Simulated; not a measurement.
# C3H11NOSi: the cost of one run

All numbers below are computed with an electronic-structure code (UKS LDA/STO-3G).

## 1. The starting structure

Bond lengths (14 of 16 bonds, heavy atoms first): C1–N2 1.512 Å, N2–C3 1.466 Å, C3–O4 1.472 Å, C3–Si5 1.888 Å, Si5–C6 1.862 Å, C1–H7 1.073 Å, C1–H8 1.145 Å, C1–H9 1.082 Å, N2–H10 1.004 Å, C3–H11 1.127 Å, O4–H12 0.981 Å, Si5–H13 1.516 Å, Si5–H14 1.466 Å, C6–H15 1.098 Å. Angles (14 of 28 angles, heavy atoms first): C1–N2–C3 111.0°, N2–C3–O4 105.3°, N2–C3–Si5 110.4°, O4–C3–Si5 119.0°, C3–Si5–C6 111.1°, C1–N2–H10 108.0°, C3–N2–H10 107.1°, N2–C1–H7 111.9°, N2–C1–H8 105.9°, N2–C1–H9 110.5°, N2–C3–H11 108.3°, O4–C3–H11 106.7°, Si5–C3–H11 106.7°, C3–O4–H12 102.0°.

The coordinates stand in the first input below.

## 2. Relaxing the start

Input file input.yaml:

```yaml
crystal:
  periodic: [false, false, false]
  atoms:
    - { symbol: C, position_ang: [2.1497, 0.661, 1.2565] }
    - { symbol: "N", position_ang: [0.7666, 0.6917, 0.6465] }
    - { symbol: C, position_ang: [0.3913, -0.6279, 0.1294] }
    - { symbol: O, position_ang: [1.2386, -0.8373, -1.0559] }
    - { symbol: Si, position_ang: [-1.4835, -0.7541, -0.0508] }
    - { symbol: C, position_ang: [-2.1439, 0.5949, -1.1508] }
    - { symbol: H, position_ang: [2.9027, 0.4215, 0.5301] }
    - { symbol: H, position_ang: [2.3688, 1.7338, 1.59] }
    - { symbol: H, position_ang: [2.1551, 0.0557, 2.1535] }
    - { symbol: H, position_ang: [0.7874, 1.3206, -0.1362] }
    - { symbol: H, position_ang: [0.6962, -1.4043, 0.8871] }
    - { symbol: H, position_ang: [1.021, -1.7614, -1.302] }
    - { symbol: H, position_ang: [-2.1999, -0.6528, 1.2815] }
    - { symbol: H, position_ang: [-1.8327, -2.0674, -0.6007] }
    - { symbol: H, position_ang: [-3.2252, 0.4577, -1.2833] }
    - { symbol: H, position_ang: [-1.667, 0.5652, -2.118] }
    - { symbol: H, position_ang: [-1.9442, 1.6029, -0.7365] }
magnetization:
  spin_polarized: true
basis:
  gaussian: { orbitals: STO-3G }
hamiltonian:
  xc: lda
relax:
  f_tol: 0.02
  max_steps: 40
```

Launch:

```sh
$ dft run input.yaml --threads 1 --pin off --max-ram 2048MiB --backend cpu --events-out ev --progress --plain --runs-dir out
```

Q: Estimate wall time and peak memory on 1 thread of Arm Neoverse V1, shared host.

About 42 s, with a peak of 0.17 GiB.
